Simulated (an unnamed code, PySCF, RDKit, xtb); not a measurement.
# Isomers of CH3ClO3W, a sample narrowed down, part 2 of 2

Which of a sample of isomers of CH3ClO3W is the most stable in the gas at 298.15 K, and what are its properties? The sample is small against all isomers, and the most stable one of this formula need not be in it. One structure proposed beforehand is put among the starts (marked given), to see whether the search confirms or beats it.

xtb, the unnamed code and PySCF; isolated molecules. Earlier steps stand in the parts before.

### Step 11. c110 at CCSD(T)/def2-SVP

input.yaml

```yaml
crystal:
  periodic: [false, false, false]
  atoms:
    - symbol: C
      position_ang: [0.190028, -0.751593, 1.244328]
    - symbol: Cl
      position_ang: [-0.429085, 2.376169, 0.679245]
    - symbol: O
      position_ang: [0.858562, 0.265199, 0.581672]
    - symbol: O
      position_ang: [-0.722872, 0.466340, -2.270121]
    - symbol: O
      position_ang: [1.753289, 1.853707, -2.113619]
    - symbol: W
      position_ang: [0.423960, 1.216730, -1.249246]
    - symbol: H
      position_ang: [-0.866667, -0.845290, 0.946023]
    - symbol: H
      position_ang: [0.710907, -1.690065, 0.959361]
    - symbol: H
      position_ang: [0.288422, -0.629569, 2.333732]
basis:
  gaussian:
    orbitals: def2-SVP
magnetization:
  spin_polarized: true
  initial_magnetization: 2
scf:
  omitted_lower_state_checks: [cluster_reference]
correlation:
  method: ccsd_t
  frozen_orbitals: {W: 0, H: 0, O: 1, Cl: 5, C: 1}
```

Started as:

```console
dft run input.yaml --threads 2 --pin off --max-ram 5220MiB --events-out events.jsonl --progress --plain --runs-dir runs
```

Standard output, cut to the lines that bear on the results:

```text
Warning: RAYON_NUM_THREADS=2 ignored (pool sized by the plan → 2); use --threads N
Functional definition: HF
  name "HF"
[...]
1158 factors; integrals over basis functions are off by at most 1.4e-3 eV
[...]
mean field -21490.58784353 eV, -789.7645364061 hartree, gradient 5.4e-6 eV, S^2 2.080958; 8 other end points of the search recorded, 0 dependent functions left out
9 core orbitals not correlated: weight in the atoms' cores, before any rotation towards them, 1.000 or more for the frozen orbitals, at most 0.000 for the correlated occupied ones
reference -21490.58784353 eV, -789.7645364061 hartree; 24, 22 occupied and 88, 90 virtual orbitals, 1158 factors
second order -31.55008316 eV of doubles, -0.00000000 eV of singles
cycle   1  -29.32440235 eV  change     2.2e0 eV  update   2.8e-1
[...]
cycle  19  -31.43545616 eV  change    1.7e-5 eV  update   3.6e-5
perturbative correction -1.39342802 eV, -0.0512075352 hartree
Total energy: -21523.41672771 eV, -790.9709756476 hartree
Checks for a lower state left out: cluster_reference
```

Run time: 4 min. Hardware: 2 threads of Arm Neoverse V2, shared host; peak memory 2.1 GiB.

### Step 12. Putting it together

Energies in kcal/mol from c910; G adds the thermal terms to the CCSD(T)/def2-SVP energy. The columns left of the relaxed level are at the tight-binding geometries.

```
label                        SMILES     spin  r2SCAN-D4/def2-SVP  PBE0-D4/def2-SVP  HF/def2-SVP  MP2/def2-SVP  CCSD(T)/def2-SVP      G  share at equilibrium     T1
 c910       C[O][W](=[O])(=[O])[Cl]  singlet                 0.0               0.0          0.0           0.0               0.0    0.0               100.0 %  0.021
 c110       C[O][W](=[O])(=[O])[Cl]  triplet                85.9              81.0         60.8         108.9              87.1   85.4               < 0.1 %  0.035
 c897  [CH2][O][WH]([O])([O])[Cl] ‡  triplet               120.1             101.4         93.3         130.9             109.5  104.2               < 0.1 %  0.034
```

‡ marks the bonded skeleton alone, with all bonds drawn single: no Lewis structure was assigned that passes a check against the bond lengths.

Lowest found: c910, `C[O][W](=[O])(=[O])[Cl]`, a singlet. Bond lengths: C1–O3 1.400 Å, Cl2–W6 2.288 Å, O3–W6 1.848 Å, O4–W6 1.700 Å, O5–W6 1.700 Å, C1–H7 1.102 Å, C1–H8 1.102 Å, C1–H9 1.100 Å. Some angles: C1–O3–W6 149.2°, Cl2–W6–O3 112.7°, Cl2–W6–O4 110.0°, Cl2–W6–O5 109.9°, O3–W6–O4 109.0°, O3–W6–O5 109.0°, O4–W6–O5 106.1°, O3–C1–H7 110.4°, O3–C1–H8 110.4°, O3–C1–H9 108.6°.

```xyz
9

C     0.0825   -1.1968    1.1278
Cl    1.6804    2.2994   -1.8185
O     0.4296   -0.1676    0.2441
O    -0.8644    0.2814   -2.2995
O    -1.2412    2.1179   -0.3317
W    -0.0825    1.0803   -1.0184
H    -0.6263   -0.8282    1.8863
H    -0.3729   -2.0364    0.5790
H     0.9948   -1.5499    1.6310
```

### Step 13. Density, orbitals and dipole (PBE0/def2-SVPD)

input.yaml

```yaml
crystal:
  periodic: [false, false, false]
  atoms:
    - {symbol: C, position_ang: [0.082462, -1.196806, 1.127752]}
    - {symbol: Cl, position_ang: [1.680361, 2.299406, -1.818508]}
    - {symbol: O, position_ang: [0.429556, -0.167629, 0.244058]}
    - {symbol: O, position_ang: [-0.864366, 0.281449, -2.299456]}
    - {symbol: O, position_ang: [-1.241172, 2.117897, -0.331696]}
    - {symbol: W, position_ang: [-0.082496, 1.080315, -1.018398]}
    - {symbol: H, position_ang: [-0.626261, -0.828249, 1.886268]}
    - {symbol: H, position_ang: [-0.372920, -2.036438, 0.578987]}
    - {symbol: H, position_ang: [0.994836, -1.549947, 1.630993]}
basis:
  gaussian: {orbitals: def2-SVPD}
hamiltonian: {xc: {name: PBE0}}
output: {forces: true, orbitals: {seedname: orbitals}}
```

Started as:

```console
dft run input.yaml --threads 2 --pin off --max-ram 5220MiB --events-out events.jsonl --progress --plain --runs-dir runs
```

Standard output, cut to the lines that bear on the results:

```text
Warning: RAYON_NUM_THREADS=2 ignored (pool sized by the plan → 2); use --threads N
Functional definition: PBE0
  name "PBE0"
[...]
1558 factors; their error is unknown
[...]
mean field -21559.41228195 eV, -792.2937878673 hartree, gradient 4.6e-5 eV, S^2 0.000000; 0 other end points of the search recorded, 0 dependent functions left out
[...]
reference -21559.41232178 eV, -792.2937893307 hartree; 32, 32 occupied and 143, 143 virtual orbitals, 1558 factors
Total energy: -21559.41232178 eV, -792.2937893307 hartree
Atom 0 at     0.082462    -1.196806     1.127752 Å, force    -0.054901    -0.118120     0.097782 eV/Å
Atom 1 at     1.680361     2.299406    -1.818508 Å, force     0.069008     0.037274    -0.021584 eV/Å
Atom 2 at     0.429556    -0.167629     0.244058 Å, force     0.074368    -0.018957     0.033149 eV/Å
Atom 3 at    -0.864366     0.281449    -2.299456 Å, force    -0.090554    -0.092141    -0.162311 eV/Å
Atom 4 at    -1.241172     2.117897    -0.331696 Å, force    -0.137713     0.134389     0.080477 eV/Å
Atom 5 at    -0.082496     1.080315    -1.018398 Å, force     0.102846    -0.035507     0.051024 eV/Å
Atom 6 at    -0.626261    -0.828249     1.886268 Å, force     0.035195     0.008201    -0.050566 eV/Å
Atom 7 at    -0.372920    -2.036438     0.578987 Å, force     0.024910     0.056967     0.002288 eV/Å
Atom 8 at     0.994836    -1.549947     1.630993 Å, force    -0.023160     0.027894    -0.030258 eV/Å
Dipole moment:     0.319706    -0.537291     0.559477 e Å
```

It took 8.7 s on 2 threads of Arm Neoverse V2, shared host; peak memory 0.51 GiB.

### Step 14. Electronic excitations (TD-PBE0/def2-SVPD)

An in-house driver calls PySCF's response routines at TD-PBE0/def2-SVPD; it has no typed input.

Standard output:

```text
coarse grid: 43392 points
cycle   1  E = -791.8178701655  dE = -1.201e+01  |g| = 1.548e+00  |ddm| = 7.928e+00
cycle   2  E = -786.7761876619  dE =  5.042e+00  |g| = 5.047e+00  |ddm| = 4.797e+00
cycle   3  E = -792.1717712625  dE = -5.396e+00  |g| = 7.648e-01  |ddm| = 4.085e+00
cycle   4  E = -792.2578947754  dE = -8.612e-02  |g| = 4.319e-01  |ddm| = 8.567e-01
cycle   5  E = -792.2916977302  dE = -3.380e-02  |g| = 9.149e-02  |ddm| = 3.440e-01
cycle   6  E = -792.2935321503  dE = -1.834e-03  |g| = 2.497e-02  |ddm| = 1.134e-01
cycle   7  E = -792.2936735494  dE = -1.414e-04  |g| = 9.398e-03  |ddm| = 3.420e-02
cycle   8  E = -792.2936944027  dE = -2.085e-05  |g| = 2.477e-03  |ddm| = 1.174e-02
cycle   9  E = -792.2936950668  dE = -6.641e-07  |g| = 1.764e-03  |ddm| = 2.792e-03
final grid: 88288 points
cycle  10  E = -792.2938423572  dE =  5.693e-06  |g| = 5.647e-03  |ddm| = 5.659e-03
cycle  11  E = -792.2937855815  dE =  5.678e-05  |g| = 1.772e-02  |ddm| = 1.588e-02
cycle  12  E = -792.2938487595  dE = -6.318e-05  |g| = 1.932e-04  |ddm| = 1.207e-02
cycle  13  E = -792.2938487669  dE = -7.443e-09  |g| = 5.159e-05  |ddm| = 1.901e-04
cycle  14  E = -792.2938487673  dE = -4.286e-10  |g| = 2.206e-05  |ddm| = 4.773e-05
converged SCF energy = -792.2938487673

Static polarisability (au): isotropic 75.752, principal 66.389 70.380 90.488

Singlet excitations
state   eV       nm        f      main configurations
  1   5.2457    236.4   0.00502   H->L 0.91
  2   5.3466    231.9   0.00120   H->L+1 0.95
  3   5.4356    228.1   0.00031   H-1->L 0.94
  4   5.9032    210.0   0.00112   H-4->L 0.78, H-1->L+1 0.15
  5   5.9247    209.3   0.00021   H-3->L 0.69, H->L+2 0.28
  6   5.9601    208.0   0.00054   H->L+2 0.65, H-3->L 0.28
  7   6.0180    206.0   0.02535   H-2->L 0.48, H-1->L+1 0.29, H-5->L 0.12
  8   6.2973    196.9   0.00009   H-4->L+1 0.73, H-2->L+1 0.13

Triplet excitations (Tamm-Dancoff, eV): 4.7240 4.9720 5.1991
```

The roots found:

```
excited state  energy (eV)  strength
            1        5.246    0.0050
            2        5.347    0.0012
            3        5.436    0.0003
            4        5.903    0.0011
            5        5.925    0.0002
            6        5.960    0.0005
            7        6.018    0.0254
            8        6.297    0.0001
```

### Step 15. The cation at the same geometry (PBE0/def2-SVPD)

input.yaml: that of step 13 with these lines changed.

```diff
@@ -13,4 +13,9 @@
 basis:
-  gaussian: {orbitals: def2-SVPD}
-hamiltonian: {xc: {name: PBE0}}
-output: {forces: true, orbitals: {seedname: orbitals}}
+  gaussian:
+    orbitals: def2-SVPD
+total_charge: 1
+magnetization:
+  spin_polarized: true
+  initial_magnetization: 1
+hamiltonian:
+  xc: pbe0
```

Started as:

```console
dft run input.yaml --threads 2 --pin off --max-ram 5220MiB --events-out events.jsonl --progress --plain --runs-dir runs
```

Standard output:

```text
Warning: RAYON_NUM_THREADS=2 ignored (pool sized by the plan → 2); use --threads N
Functional definition: PBE0
  name "PBE0"
  parameter a = 0.25
  parameter kappa = 0.804
  parameter beta = 0.06672455060314922
  exchange = (1 - a)*pbe_x(kappa = kappa, mu = beta*pi^2/3) + a*exact_x
  correlation = pbe_c(beta = beta)
1558 factors; their error is unknown
mean field evaluation 1: about -21516.4087 eV, gradient 8.8e1 eV
mean field evaluation 2: about -21191.0496 eV, gradient 2.6e2 eV
mean field evaluation 4: about -21534.0080 eV, gradient 5.7e1 eV
mean field evaluation 8: about -21547.8815 eV, gradient 2.1e0 eV
mean field evaluation 16: about -21547.9046 eV, gradient 4.6e-1 eV
mean field evaluation 32: about -21548.3072 eV, gradient 1.6e-5 eV
mean field -21548.30718158 eV, -791.8856829559 hartree, gradient 1.6e-5 eV, S^2 0.799798; 8 other end points of the search recorded, 0 dependent functions left out
reference -21548.30722737 eV, -791.8856846386 hartree; 32, 31 occupied and 143, 144 virtual orbitals, 1558 factors
Total energy: -21548.30722737 eV, -791.8856846386 hartree
```

Wall time 53 s (2 threads of Arm Neoverse V2, shared host); peak memory 0.98 GiB.

Difference from the parent: 11.11 eV.

### Step 16. The anion at the same geometry (PBE0/def2-SVPD)

input.yaml: that of step 15 with these lines changed.

```diff
@@ -15,3 +15,3 @@
     orbitals: def2-SVPD
-total_charge: 1
+total_charge: -1
 magnetization:
@@ -20,2 +20,4 @@
 hamiltonian:
-  xc: pbe0
+  xc: {name: PBE0}
+scf:
+  lower_state_search: "off"
```

Started as:

```console
dft run input.yaml --threads 2 --pin off --max-ram 5220MiB --events-out events.jsonl --progress --plain --runs-dir runs
```

Standard output, cut to the lines that bear on the results:

```text
Warning: RAYON_NUM_THREADS=2 ignored (pool sized by the plan → 2); use --threads N
Functional definition: PBE0
  name "PBE0"
[...]
1558 factors; their error is unknown
[...]
mean field -21559.91335119 eV, -792.3122018222 hartree, gradient 4.6e-6 eV, S^2 0.753317; 0 other end points of the search recorded, 0 dependent functions left out
reference -21559.91339172 eV, -792.3122033114 hartree; 33, 32 occupied and 142, 143 virtual orbitals, 1558 factors
Total energy: -21559.91339172 eV, -792.3122033114 hartree
Checks for a lower state left out: stability, starts, cluster_reference, orbital_swaps, neighbouring_geometries, increment
```

Run time: 12 s. Hardware: 2 threads of Arm Neoverse V2, shared host; peak memory 0.58 GiB.

Parent less the species with the added electron: 0.50 eV.

### Step 17. The triplet at the same geometry (PBE0/def2-SVPD)

input.yaml: that of step 16 with these lines changed.

```diff
@@ -15,9 +15,6 @@
     orbitals: def2-SVPD
-total_charge: -1
 magnetization:
   spin_polarized: true
-  initial_magnetization: 1
+  initial_magnetization: 2
 hamiltonian:
-  xc: {name: PBE0}
-scf:
-  lower_state_search: "off"
+  xc: pbe0
```

Started as:

```console
dft run input.yaml --threads 2 --pin off --max-ram 5220MiB --events-out events.jsonl --progress --plain --runs-dir runs
```

Standard output:

```text
Warning: RAYON_NUM_THREADS=2 ignored (pool sized by the plan → 2); use --threads N
Functional definition: PBE0
  name "PBE0"
  parameter a = 0.25
  parameter kappa = 0.804
  parameter beta = 0.06672455060314922
  exchange = (1 - a)*pbe_x(kappa = kappa, mu = beta*pi^2/3) + a*exact_x
  correlation = pbe_c(beta = beta)
1558 factors; their error is unknown
mean field evaluation 1: about -21532.6096 eV, gradient 7.2e1 eV
mean field evaluation 2: about -21296.0185 eV, gradient 2.3e2 eV
mean field evaluation 4: about -21547.5375 eV, gradient 4.3e1 eV
mean field evaluation 8: about -21554.7153 eV, gradient 2.4e0 eV
mean field evaluation 16: about -21554.8878 eV, gradient 2.5e-2 eV
mean field evaluation 32: about -21554.8878 eV, gradient 5.6e-4 eV
mean field evaluation 64: about -21554.2087 eV, gradient 6.0e0 eV
mean field -21554.88784532 eV, -792.1275178877 hartree, gradient 1.1e-5 eV, S^2 2.022343; 6 other end points of the search recorded, 0 dependent functions left out
reference -21554.88788668 eV, -792.1275194077 hartree; 33, 31 occupied and 142, 144 virtual orbitals, 1558 factors
Total energy: -21554.88788668 eV, -792.1275194077 hartree
```

It took 51 s on 2 threads of Arm Neoverse V2, shared host; peak memory 0.99 GiB.

It lies 4.52 eV above the singlet.

### Step 18. What came out

What follows sums up all 2 parts.

| quantity | value |
| --- | --- |
| lowest structure found | C[O][W](=[O])(=[O])[Cl], singlet |
| next finalist | C[O][W](=[O])(=[O])[Cl], triplet, 85.4 kcal/mol higher in G |
| share at equilibrium, among the finalists | 100.0 % |
| funnel | 10 starts, 4 minima at GFN2-xTB, 5 screening runs, 3 relaxed, 3 ranked |
| dipole moment (PBE0/def2-SVPD) | 4.03 D |
| HOMO energy (PBE0/def2-SVPD) | -9.26 eV |
| LUMO energy (PBE0/def2-SVPD) | -2.36 eV |
| HOMO–LUMO gap (PBE0/def2-SVPD) | 6.90 eV |
| lowest excitation (TD-PBE0/def2-SVPD) | 5.25 eV (f = 0.005) |
| strongest of the states computed, same level | 6.02 eV (f = 0.025) |
| lowest triplet excitation, same level, Tamm-Dancoff | 4.72 eV |
| vertical ionisation energy | 11.11 eV |
| vertical electron affinity | 0.50 eV |
| vertical triplet less singlet | +4.52 eV |

In words: The search ends on `C[O][W](=[O])(=[O])[Cl]`. The margin of 85.4 kcal/mol over the next finalist is beyond the usual error of the last level; it says nothing of structures that weren't ranked. r2SCAN-D4/def2-SVP, PBE0-D4/def2-SVP, HF/def2-SVP and MP2/def2-SVP already put its bonding pattern lowest among the structures in one piece. Spin-orbit coupling, which matters for elements this heavy, is left out. The structure proposed beforehand is the winner. The search is not exhaustive (a finite list of starts, one conformer a finalist), so a lower isomer can't be ruled out. Only 1 drawn pattern was tried, so whole families of isomers are missing, and the result ranks this sample alone. The lowest isomer need not be the one that is made and kept in a bottle, which depends on barriers.
